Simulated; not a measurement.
# SrNiO2: the cost of one run

Method: DFT, PAW plane waves, pbe.

6 further runs of the same task are left out: 3 for a known fault of the program, 3 set aside as unsound or not needed.

**1. The starting structure**

Symmetry: Cmcm, No. 63, orthorhombic system. Conventional cell: a = 3.581 Å, b = 16.362 Å, c = 3.915 Å, α = 90.00°, β = 90.00°, γ = 90.00°. Around Sr (site symmetry m2m) lie 7 O at 2.45 to 2.66 Å. Around Ni (site symmetry m2m) lie 4 O at 1.90 to 1.96 Å. O (site symmetry m2m) is surrounded by 3 Ni at 1.90 to 1.96 Å and 2 Sr at 2.59 Å. O (site symmetry m2m) is surrounded by 1 Ni at 1.96 Å and 5 Sr at 2.45 to 2.66 Å.

As a file:

```
CELL_PARAMETERS angstrom
1.79050 -8.18100 0.00000
1.79050 8.18100 0.00000
0.00000 0.00000 3.91500
ATOMIC_POSITIONS crystal
Sr 0.66900 0.33100 0.25000
Sr 0.33100 0.66900 0.75000
Ni 0.93900 0.06100 0.25000
Ni 0.06100 0.93900 0.75000
O 0.05500 0.94500 0.25000
O 0.94500 0.05500 0.75000
O 0.81900 0.18100 0.25000
O 0.18100 0.81900 0.75000
```

**2. A run**

input.yaml reads:

```yaml
crystal:
  lattice:
    - [1.7905, -8.181, 0.0]
    - [1.7905, 8.181, 0.0]
    - [0.0, 0.0, 3.915]
  atoms:
    - { symbol: Sr, position: [0.669, 0.331, 0.25] }
    - { symbol: Sr, position: [0.331, 0.669, 0.75] }
    - { symbol: Ni, position: [0.939, 0.061, 0.25], spin: 2.0 }
    - { symbol: Ni, position: [0.061, 0.939, 0.75], spin: 2.0 }
    - { symbol: O, position: [0.055, 0.945, 0.25] }
    - { symbol: O, position: [0.945, 0.055, 0.75] }
    - { symbol: O, position: [0.819, 0.181, 0.25] }
    - { symbol: O, position: [0.181, 0.819, 0.75] }
  symmetry: { tolerance: 0.0003 }
hamiltonian:
  xc: pbe
  pseudopotentials: { kind: paw, paw: { folder: soft_1 } }
basis:
  ecutwfc: 420
magnetization:
  spin_polarized: true
scf:
  occupations: { method: fermi_dirac, width: 0.05 }
kpoints:
  mp_grid: { grid: [6, 6, 6], shift: [0, 0, 0] }
output:
  forces: true
  stress: true
  eigenvalues: true
```

The run is started by

```sh
$ dft run input.yaml --threads 2 --pin off --max-ram 5632MiB --backend cpu --events-out ev --progress --plain --runs-dir out
```

What time and memory should one allow on 2 threads of AMD EPYC 9R45 (Zen 5), shared host?

About 13 s, with a peak of 0.73 GiB.
